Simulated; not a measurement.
**O on a two-dimensional sheet of GaN of the honeycomb type: a line through an energy map**

Aim: follow the energy of O on a two-dimensional sheet of GaN of the honeycomb type (2 atoms of substrate and one adsorbate in a 1 × 1 cell) along one coordinate, height of O3 above the plane of Ga1, with the other held at position of O3 along the long diagonal of the hexagonal surface cell, from above Ga1 = 1.85 Å.

Computed with an electronic-structure code (DFT PBE+D3(BJ), scalar-relativistic, plane waves, PAW, unless a step's input says otherwise).

26 further runs of the same task are left out: 26 set aside as unsound or not needed.

### Step 1. The structure to begin with

The structure is trigonal, space group P3m1 (No. 156). Conventional cell: a = 3.207 Å, b = 3.207 Å, c = 17.000 Å, α = 90.00°, β = 90.00°, γ = 120.00°. Around Ga (site symmetry 3m) lie 3 N at 1.85 Å and 3 O at 2.09 Å. N (site symmetry 3m) has 1 O at 0.96 Å as nearest neighbours. O (site symmetry 3m) has 1 N at 0.96 Å as nearest neighbours.

Coordinates:

```cif
data_structure
_symmetry_space_group_name_H-M 'P3m1'
_symmetry_Int_Tables_number 156
_cell_length_a 3.2066
_cell_length_b 3.2066
_cell_length_c 17.0000
_cell_angle_alpha 90.000
_cell_angle_beta 90.000
_cell_angle_gamma 120.000
_cell_volume 151.38
loop_
_atom_site_label
_atom_site_type_symbol
_atom_site_symmetry_multiplicity
_atom_site_Wyckoff_symbol
_atom_site_fract_x
_atom_site_fract_y
_atom_site_fract_z
_atom_site_occupancy
Ga1 Ga 1 b 0.33333 0.66667 0.23529 1
N1 N 1 c 0.66667 0.33333 0.23529 1
O1 O 1 c 0.66667 0.33333 0.29176 1
```

This is the geometry of the first run shown, built on a cell relaxed beforehand with the same method.

### Step 2. What is varied

Atoms count from 1 in the order of the input.

O is moved along a line over the surface and along the normal, above a rigid substrate.

- position of O3 along the long diagonal of the hexagonal surface cell, from above Ga1: 9 values from 0.00 to 4.94 Å, periodic
- height of O3 above the plane of Ga1: 8 values from −0.11 to 3.63 Å

Nothing else is relaxed. Points are written as (first, second).

### Step 3. Grid point (1.85 Å, 0.96 Å)

The cell repeats along c, and a dipole correction in the vacuum removes the field between the copies.

Input file input.yaml:

```yaml
crystal:
  lattice:
    - [3.2065728721, 0.0, 0.0]
    - [-1.603286436, 2.7769735663, 0.0]
    - [0.0, 0.0, 17.0]
  atoms:
    - { symbol: Ga, position: [0.3333333333, 0.6666666667, 0.2352941176] }
    - { symbol: "N", position: [0.6666666667, 0.3333333333, 0.2352941176] }
    - { symbol: O, position: [0.6666666667, 0.3333333333, 0.2917647059], spin: 2.0 }
basis:
  ecutwfc: 420
kpoints:
  mp_grid: { grid: [9, 9, 1] }
hamiltonian:
  xc: pbe
  pseudopotentials: { kind: paw, paw: { folder: soft_1 } }
  dispersion: d3bj
scf:
  occupations: { method: gaussian, width: 0.05 }
output:
  forces: true
  eigenvalues: true
  populations: true
magnetization:
  spin_polarized: true
efield:
  axis: 3
  dipole_correction: true
  ramp_width: 0.04
```

Run with:

```console
dft run input.yaml --threads 1 --pin off --max-ram 3072MiB --backend cpu --events-out ev --progress --plain --runs-dir out
```

Log (excerpt; [...] marks lines left out):

```text
Warning: RAYON_NUM_THREADS=1 ignored (pool sized by the plan → 1); use --threads N
[...]
Pseudopotentials: kind: paw
Pseudopotential: Ga, paw, valence charge 13, recommended cutoff 420 eV (normal), <dir>
Pseudopotential: N, paw, valence charge 5, recommended cutoff 420 eV (normal), <dir>
Pseudopotential: O, paw, valence charge 6, recommended cutoff 420 eV (normal), <dir>
Functional definition: PBE
[...]
Crystal: 3 atoms, lattice volume = 151.378 Å³
Basis set: ecut = 420 eV, 2985 PW (Γ), exchange–correlation on 48×48×240 points (8 copies of the dense FFT grid, shifted against one another)
Bands: 17, of which v1, the nominal top of the filled ones, is band 12 counted from 1 (11 counted from 0)
Symmetry: 6 space group operations
k-points: 12 of 81 (time reversal used)
[...]
Starting moments: Σ|m| = 2 μB on 1 of 3 sites
[...]
WARN: the starting moments were not kept: the SCF closed with an absolute magnetisation of 7.2e-5 μB, where they sum to 2 μB in size (1 site). That is at most 0.1 of that sum. Measured as dr2_m measures the in/out step, that magnetisation stands 1.1e-9 eV from none, at or under the [...]
Fermi energy:    -0.151602 eV
Dipole field:    D = -0.002795 V/Å  (p = -0.002338 e·Å, saw-weighted, corrected)
Work function:   Φ+ = 3.2441 eV   Φ− = 3.1966 eV
Levels:          The Fermi level and band energies are counted from a zero that moves with the ramp; work functions are not
[...]
--- Forces (eV/Å), atoms counted from 1 ---
  atom   1  Ga    -0.00000000    -0.00000000    -6.60833466
  atom   2  N     -0.00000000    -0.00000000   -61.01250677
  atom   3  O      0.00000000     0.00000000    67.62084445
[...]
--- Band table (eV; the first three rows and the last of 24) ---
  k-point 0 ↑: bands = ["-34.1944", "-18.0680", "-18.0680", "-17.3794", "-16.9494", "-16.9494", "-13.9334", "-12.3154", "-12.3154", "-11.7997", "-1.6434", "0.3160", "0.3160", "0.5836", "2.4974", "3.1971", "3.7326"]
[...]
--- Löwdin populations: 3 sites ---
  site symbol       q [e]    m [muB]
     0     Ga     12.3844     0.0000
     1      N      5.1331     0.0000
     2      O      6.2489     0.0000
  spilling = 0.009735 (of n_electrons = 24.000000)
```

Run time: 19 s. Hardware: 1 thread of Arm Neoverse V1, shared host; peak memory 0.36 GiB.

From the log: work function 3.24 eV (top face), 3.20 eV (bottom face).

### Step 4. Changing settings: occupations.method cold, dr2_threshold 1.0e-11, ecutwfc left out

input.yaml: that of step 3 with these lines changed.

```diff
@@ -9,4 +9,2 @@
     - { symbol: O, position: [0.6666666667, 0.3333333333, 0.2917647059], spin: 2.0 }
-basis:
-  ecutwfc: 420
 kpoints:
@@ -18,3 +16,4 @@
 scf:
-  occupations: { method: gaussian, width: 0.05 }
+  occupations: { method: cold, width: 0.05 }
+  convergence: { dr2_threshold: 1.0e-11 }
 output:
@@ -22,3 +21,2 @@
   eigenvalues: true
-  populations: true
 magnetization:
```

Run with:

```console
dft run input.yaml --threads 1 --pin off --max-ram 3072MiB --backend cpu --events-out ev --progress --plain --runs-dir out
```

Log (excerpt; [...] marks lines left out):

```text
Warning: RAYON_NUM_THREADS=1 ignored (pool sized by the plan → 1); use --threads N
[...]
[... 5 set-up lines as earlier in the session ...]
[...]
Crystal: 3 atoms, lattice volume = 151.378 Å³
[...]
--- Forces (eV/Å), atoms counted from 1 ---
  atom   1  Ga    -0.00000000    -0.00000000    -6.60760891
  atom   2  N     -0.00000000    -0.00000000   -61.01072597
  atom   3  O      0.00000000     0.00000000    67.61833512
[...]
--- Band table (eV; the first three rows and the last of 24) ---
  k-point 0 ↑: bands = ["-34.1946", "-18.0680", "-18.0680", "-17.3794", "-16.9494", "-16.9494", "-13.9335", "-12.3155", "-12.3155", "-11.7998", "-1.6434", "0.3158", "0.3158", "0.5834", "2.4976", "3.1970", "3.7326"]
[...]
```

It took 28 s on 1 thread of Arm Neoverse V1, shared host; peak memory 0.35 GiB.

```csv
run,ending,energy change,gap (eV),force (eV/Å),cycles,time
step 3,converged,0,0.00,67.62,28,19 s
variant,converged,0.0 meV/atom (σ→0),0.00,67.62,45,28 s
```

Changing the smearing and convergence setting hardly moves the energy: 0.0 meV/atom. Cost: 45 SCF cycles against 28, 28 s against 19 s.

(Continued in part 2 of 4.)
